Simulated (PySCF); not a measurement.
# GdH6O6 (-3): ligand-field states, part 2 of 2

PySCF 2.14.0. Atoms count from 0.

### Step 5. Ligand-field states: state-averaged CASSCF (axial bond length × 1.05) in water

What the job is given:

```
{"job": {"kind": "lf", "basis": {"metal": "x2c-TZVPall", "ligand": "x2c-SVPall"}, "nevpt": false, "solvent": "water", "roots": {"8": 1, "6": 48, "4": 120, "2": 113}, "reuse": true}, "charge": -3, "metal": "Gd", "open_shell": "f7"}
Gd     0.000000     0.000000     0.000000
O      0.000000     0.000000     2.423400
H      0.800000     0.000000     2.963400
O      0.000000     0.000000    -2.423400
H     -0.800000     0.000000    -2.963400
O      2.308000     0.000000     0.000000
H      2.848000     0.800000     0.000000
O     -2.308000     0.000000     0.000000
H     -2.848000    -0.800000     0.000000
O      0.000000     2.308000     0.000000
H      0.000000     2.848000     0.800000
O     -0.000000    -2.308000     0.000000
H     -0.000000    -2.848000    -0.800000
```

Method: state-averaged CASSCF of the metal f shell, state-interaction spin-orbit coupling.

What it wrote:

```text
basis functions 218, electrons 121, active (7e, 7o)
start from the orbitals of the previous structure
stage 1: DIIS on the effective Fock matrix, level shift 0.30
cycle   1  E = -11718.6804291757  dE = -1.172e+04  max|g| = 1.656e+01
cycle   2  E = -11720.0983371227  dE = -1.418e+00  max|g| = 4.211e-01
cycle   3  E = -11720.1413757628  dE = -4.304e-02  max|g| = 1.925e-01
cycle   4  E = -11720.0439159885  dE =  9.746e-02  max|g| = 4.378e-01
cycle   5  E = -11720.0649280936  dE = -2.101e-02  max|g| = 3.949e-01
cycle   6  E = -11720.0821365078  dE = -1.721e-02  max|g| = 3.666e-01
cycle   7  E = -11720.1055250932  dE = -2.339e-02  max|g| = 3.154e-01
cycle   8  E = -11720.0504227473  dE =  5.510e-02  max|g| = 3.386e-01
cycle   9  E = -11719.8176185248  dE =  2.328e-01  max|g| = 7.189e-01
cycle  10  E = -11718.9011592465  dE =  9.165e-01  max|g| = 1.249e+00
cycle  11  E = -11715.9883230936  dE =  2.913e+00  max|g| = 2.401e+00
cycle  12  E = -11712.3028999024  dE =  3.685e+00  max|g| = 3.477e+00
cycle  13  E = -11709.4823352137  dE =  2.821e+00  max|g| = 2.927e+00
cycle  14  E = -11707.1049287049  dE =  2.377e+00  max|g| = 4.152e+00
cycle  15  E = -11705.2239174875  dE =  1.881e+00  max|g| = 4.358e+00
stage 2: quasi-Newton rotations from the point of smallest gradient
cycle  17  E = -11720.1759611678  dE = -3.459e-02  max|g| = 6.236e-02
cycle  18  E = -11720.1786660608  dE = -2.705e-03  max|g| = 5.873e-02
cycle  19  E = -11720.1805702510  dE = -1.904e-03  max|g| = 2.976e-03
cycle  20  E = -11720.1805925263  dE = -2.228e-05  max|g| = 9.357e-04
cycle  21  E = -11720.1805959321  dE = -3.406e-06  max|g| = 4.553e-04
cycle  22  E = -11720.1805963593  dE = -4.273e-07  max|g| = 1.056e-04
cycle  23  E = -11720.1805963942  dE = -3.481e-08  max|g| = 3.187e-05
cycle  24  E = -11720.1805963978  dE = -3.693e-09  max|g| = 7.183e-06
converged average energy = -11720.1805963978

 mult deg   label        CASSCF/cm-1   NEVPT2/cm-1
   8   1   8Au                 0.0
   6   1   6Au             40070.3
   6   1   6Au             40081.9
   6   1   6Au             40100.1
   6   1   6Au             42785.5
   6   1   6Au             42797.8
   6   1   6Au             42806.6
   6   1   6Au             42811.4
   6   1   6Au             42819.1
   6   1   6Au             42824.1
   6   1   6Au             42826.5
   6   1   6Au             42880.1
   6   1   6Au             42892.0
   6   1   6Au             42894.3
   6   1   6Au             42902.3
   6   1   6Au             42926.3
   6   1   6Au             42932.6
   6   1   6Au             48005.6
   6   1   6Au             48051.4
   6   1   6Au             48054.7
   6   1   6Au             48087.5
   6   1   6Au             48148.9
   6   1   6Au             64501.1
   6   1   6Au             64579.1
   6   1   6Au             64595.9
   6   1   6Au             64633.8
   6   1   6Au             64699.0
   6   1   6Au             64714.2
   6   1   6Au             64732.9
   6   1   6Au             64806.3
   6   1   6Au             64892.7
   4   1   4Au             65611.6
   4   1   4Au             65617.2
   4   1   4Au             65617.7
   4   1   4Au             65629.1
   4   1   4Au             65637.7
   6   1   6Au             65714.2
   4   1   4Au             65715.5
   4   1   4Au             65715.6
   4   1   4Au             65717.9
   4   1   4Au             65718.0
   6   1   6Au             65750.3
   6   1   6Au             65757.8
   4   1   4Au             65758.2
   4   1   4Au             65758.4
   4   1   4Au             65766.3
   4   1   4Au             65767.2
   4   1   4Au             65769.4
   4   1   4Au             65770.8
   4   1   4Au             65790.7
   4   1   4Au             65791.4
   4   1   4Au             65801.3
   4   1   4Au             65817.0
   4   1   4Au             65818.1
   4   1   4Au             65823.6
   6   1   6Au             65826.3
   4   1   4Au             65829.4
   4   1   4Au             65830.6
   4   1   4Au             65837.6
   4   1   4Au             65840.4

spin-orbit levels / cm-1
      0.00  x2  8Au 0.98
      0.19  x2  8Au 0.98
      0.31  x2  8Au 0.98
      0.44  x2  8Au 0.98
  38812.70  x2  6Au 0.42 6Au 0.37
  38848.09  x2  6Au 0.39 6Au 0.29 6Au 0.14
  38871.68  x2  6Au 0.36 6Au 0.26 6Au 0.21
  38917.98  x2  6Au 0.43 6Au 0.38
  39317.54  x2  6Au 0.61 6Au 0.19 6Au 0.08
  39344.46  x2  6Au 0.54 6Au 0.23 6Au 0.11
  39397.06  x2  6Au 0.60 6Au 0.16 6Au 0.12
  39839.06  x2  6Au 0.32 6Au 0.32 6Au 0.29
  39878.16  x2  6Au 0.40 6Au 0.32 6Au 0.21
  42184.90  x2  6Au 0.19 6Au 0.18 6Au 0.12
  42255.12  x2  6Au 0.11 6Au 0.10 6Au 0.10
  42272.66  x2  6Au 0.11 6Au 0.11 6Au 0.10
  42333.39  x2  6Au 0.17 6Au 0.17 6Au 0.10
  42547.57  x2  6Au 0.16 6Au 0.14 6Au 0.09
  42572.91  x2  6Au 0.12 6Au 0.12 6Au 0.10
  42600.40  x2  6Au 0.13 6Au 0.12 6Au 0.11
  42616.72  x2  6Au 0.14 6Au 0.13 6Au 0.12
  42656.70  x2  6Au 0.14 6Au 0.13 6Au 0.13
  42744.01  x2  6Au 0.42 6Au 0.40 6Au 0.03
  42762.16  x2  6Au 0.19 6Au 0.19 6Au 0.12
  42767.57  x2  6Au 0.16 6Au 0.16 6Au 0.16
  42776.46  x2  6Au 0.18 6Au 0.16 6Au 0.16
  42783.09  x2  6Au 0.15 6Au 0.15 6Au 0.13
  42800.31  x2  6Au 0.26 6Au 0.23 6Au 0.11
  42821.96  x2  6Au 0.15 6Au 0.13 6Au 0.11
  42832.96  x2  6Au 0.27 6Au 0.21 6Au 0.20
```

Run time: 42 s. Hardware: 1 thread of Arm Neoverse V2, shared host; peak memory 0.89 GiB.

From this job:

```
             quantity      value
spin-orbit constant ζ  1544 cm⁻¹
```

Powder susceptibility:

```
T (K)  χT (cm³ K/mol)  μ(eff)
    2           7.845    7.92
   20           7.849    7.92
  100           7.849    7.92
  300           7.849    7.92
```

### Step 6. Ligand-field states: state-averaged CASSCF (axial bond length × 1.1) in water

Settings changed since step 5:

```diff
@@ -2,6 +2,6 @@
 Gd     0.000000     0.000000     0.000000
-O      0.000000     0.000000     2.423400
-H      0.800000     0.000000     2.963400
-O      0.000000     0.000000    -2.423400
-H     -0.800000     0.000000    -2.963400
+O      0.000000     0.000000     2.538800
+H      0.800000     0.000000     3.078800
+O      0.000000     0.000000    -2.538800
+H     -0.800000     0.000000    -3.078800
 O      2.308000     0.000000     0.000000
```

Method: state-averaged CASSCF of the metal f shell, state-interaction spin-orbit coupling.

What it wrote:

```text
basis functions 218, electrons 121, active (7e, 7o)
start from the orbitals of the previous structure
stage 1: DIIS on the effective Fock matrix, level shift 0.30
cycle   1  E = -11719.9541727050  dE = -1.172e+04  max|g| = 7.638e+00
cycle   2  E = -11720.1610241513  dE = -2.069e-01  max|g| = 1.619e-01
cycle   3  E = -11720.1606661290  dE =  3.580e-04  max|g| = 9.274e-02
cycle   4  E = -11720.0731285079  dE =  8.754e-02  max|g| = 3.835e-01
cycle   5  E = -11719.9186245698  dE =  1.545e-01  max|g| = 6.426e-01
cycle   6  E = -11719.2386574880  dE =  6.800e-01  max|g| = 1.288e+00
cycle   7  E = -11718.0286196226  dE =  1.210e+00  max|g| = 1.336e+00
cycle   8  E = -11715.8531786389  dE =  2.175e+00  max|g| = 2.429e+00
cycle   9  E = -11712.5502822179  dE =  3.303e+00  max|g| = 3.312e+00
cycle  10  E = -11709.0245202328  dE =  3.526e+00  max|g| = 4.041e+00
cycle  11  E = -11706.3513578902  dE =  2.673e+00  max|g| = 4.115e+00
cycle  12  E = -11704.8682424718  dE =  1.483e+00  max|g| = 2.578e+00
cycle  13  E = -11704.3562694249  dE =  5.120e-01  max|g| = 2.575e+00
cycle  14  E = -11706.1412313549  dE = -1.785e+00  max|g| = 3.943e+00
cycle  15  E = -11708.3178316639  dE = -2.177e+00  max|g| = 4.193e+00
stage 2: quasi-Newton rotations from the point of smallest gradient
cycle  17  E = -11720.1726607189  dE = -1.199e-02  max|g| = 2.872e-02
cycle  18  E = -11720.1732947821  dE = -6.341e-04  max|g| = 2.967e-02
cycle  19  E = -11720.1737485012  dE = -4.537e-04  max|g| = 1.599e-03
cycle  20  E = -11720.1737528101  dE = -4.309e-06  max|g| = 6.062e-04
cycle  21  E = -11720.1737534998  dE = -6.896e-07  max|g| = 2.014e-04
cycle  22  E = -11720.1737535860  dE = -8.619e-08  max|g| = 4.977e-05
cycle  23  E = -11720.1737535932  dE = -7.218e-09  max|g| = 1.368e-05
cycle  24  E = -11720.1737535939  dE = -7.767e-10  max|g| = 3.816e-06
converged average energy = -11720.1737535939

 mult deg   label        CASSCF/cm-1   NEVPT2/cm-1
   8   1   8Au                 0.0
   6   1   6Au             40081.3
   6   1   6Au             40092.0
   6   1   6Au             40132.3
   6   1   6Au             42805.9
   6   1   6Au             42812.7
   6   1   6Au             42823.2
   6   1   6Au             42826.9
   6   1   6Au             42845.7
   6   1   6Au             42849.2
   6   1   6Au             42852.6
   6   1   6Au             42890.6
   6   1   6Au             42901.4
   6   1   6Au             42904.8
   6   1   6Au             42913.7
   6   1   6Au             42964.7
   6   1   6Au             42970.4
   6   1   6Au             48006.6
   6   1   6Au             48058.8
   6   1   6Au             48092.7
   6   1   6Au             48112.1
   6   1   6Au             48199.2
   6   1   6Au             64519.6
   6   1   6Au             64564.5
   6   1   6Au             64596.7
   6   1   6Au             64643.3
   6   1   6Au             64656.7
   6   1   6Au             64687.0
   6   1   6Au             64754.8
   6   1   6Au             64775.9
   6   1   6Au             64873.3
   4   1   4Au             65641.2
   4   1   4Au             65646.5
   4   1   4Au             65651.9
   4   1   4Au             65660.3
   4   1   4Au             65672.7
   4   1   4Au             65738.5
   4   1   4Au             65738.6
   4   1   4Au             65742.0
   4   1   4Au             65742.1
   6   1   6Au             65774.9
   6   1   6Au             65779.9
   6   1   6Au             65789.6
   4   1   4Au             65791.4
   4   1   4Au             65792.0
   4   1   4Au             65795.2
   4   1   4Au             65795.6
   4   1   4Au             65815.9
   4   1   4Au             65816.3
   4   1   4Au             65827.6
   4   1   4Au             65828.4
   4   1   4Au             65830.9
   4   1   4Au             65849.0
   4   1   4Au             65850.4
   4   1   4Au             65852.8
   4   1   4Au             65858.7
   4   1   4Au             65863.4
   4   1   4Au             65867.6
   4   1   4Au             65872.5
   4   1   4Au             65874.9

spin-orbit levels / cm-1
      0.00  x2  8Au 0.98
      0.25  x2  8Au 0.98
      0.43  x2  8Au 0.98
      0.68  x2  8Au 0.98
  38805.87  x2  6Au 0.42 6Au 0.33 6Au 0.07
  38845.16  x2  6Au 0.39 6Au 0.29 6Au 0.14
  38893.28  x2  6Au 0.32 6Au 0.26 6Au 0.24
  38973.21  x2  6Au 0.43 6Au 0.39
  39317.01  x2  6Au 0.59 6Au 0.25 6Au 0.04
  39341.49  x2  6Au 0.52 6Au 0.26 6Au 0.10
  39444.33  x2  6Au 0.61 6Au 0.15 6Au 0.12
  39855.73  x2  6Au 0.36 6Au 0.29 6Au 0.27
  39912.75  x2  6Au 0.42 6Au 0.30 6Au 0.21
  42206.54  x2  6Au 0.20 6Au 0.20 6Au 0.12
  42266.96  x2  6Au 0.15 6Au 0.14 6Au 0.10
  42287.21  x2  6Au 0.12 6Au 0.11 6Au 0.11
  42366.32  x2  6Au 0.19 6Au 0.19 6Au 0.11
  42562.51  x2  6Au 0.18 6Au 0.17 6Au 0.10
  42588.08  x2  6Au 0.16 6Au 0.13 6Au 0.12
  42611.83  x2  6Au 0.12 6Au 0.11 6Au 0.11
  42640.02  x2  6Au 0.16 6Au 0.16 6Au 0.10
  42693.24  x2  6Au 0.16 6Au 0.14 6Au 0.14
  42760.80  x2  6Au 0.45 6Au 0.43
  42779.33  x2  6Au 0.34 6Au 0.33 6Au 0.06
  42785.65  x2  6Au 0.17 6Au 0.13 6Au 0.13
  42795.60  x2  6Au 0.16 6Au 0.16 6Au 0.15
  42805.35  x2  6Au 0.18 6Au 0.17 6Au 0.15
  42829.37  x2  6Au 0.20 6Au 0.16 6Au 0.11
  42838.20  x2  6Au 0.19 6Au 0.15 6Au 0.13
  42844.61  x2  6Au 0.24 6Au 0.21 6Au 0.19
```

Wall time 42 s (1 thread of Arm Neoverse V2, shared host); peak memory 0.87 GiB.

From this job:

```
             quantity      value
spin-orbit constant ζ  1545 cm⁻¹
```

Powder susceptibility:

```
T (K)  χT (cm³ K/mol)  μ(eff)
    2           7.841    7.92
   20           7.849    7.92
  100           7.849    7.92
  300           7.849    7.92
```

### Step 7. Ligand field across the series

From the CASSCF states (cm⁻¹; the spread is that of the fitted one-electron ligand-field levels):

```
step                   setting  ground state    next state  orbital spread     ζ  μ(eff), 300 K
   2                  as given           8Au  6Au at 40040            1115  1543           7.92
   3   axial bond length × 0.9           8Au  6Au at 39854            2019  1539           7.92
   4  axial bond length × 0.95           8Au  6Au at 39978            1475  1541           7.92
   5  axial bond length × 1.05           8Au  6Au at 40070            1180  1544           7.92
   6   axial bond length × 1.1           8Au  6Au at 40081            1270  1545           7.92
```

### Step 8. Summary of results

What follows sums up all 2 parts.

| quantity | value |
| --- | --- |
| spin-orbit constant ζ (step 2, state-averaged CASSCF in water) | 1543 cm⁻¹ |
| ground multiplicity, μ(eff) at 300 K (step 2, 6 donors at 2.31 Å) | 8, 7.92 μB |
| ground multiplicity, μ(eff) at 300 K (step 3, 6 donors at 2.08 to 2.31 Å) | 8, 7.92 μB |
| ground multiplicity, μ(eff) at 300 K (step 4, 6 donors at 2.19 to 2.31 Å) | 8, 7.92 μB |
| ground multiplicity, μ(eff) at 300 K (step 5, 6 donors at 2.31 to 2.42 Å) | 8, 7.92 μB |
| ground multiplicity, μ(eff) at 300 K (step 6, 6 donors at 2.31 to 2.54 Å) | 8, 7.92 μB |

**Reading.** In step 2, χT goes from 7.85 at 2 K to 7.85 cm³ K/mol at 300 K: nearly flat, so one level governs the whole range. The spread of the ligand-field levels runs from 1115 cm⁻¹ (as given) to 2019 cm⁻¹ (axial bond length × 0.9); μ(eff) at 300 K: 7.92 μB.
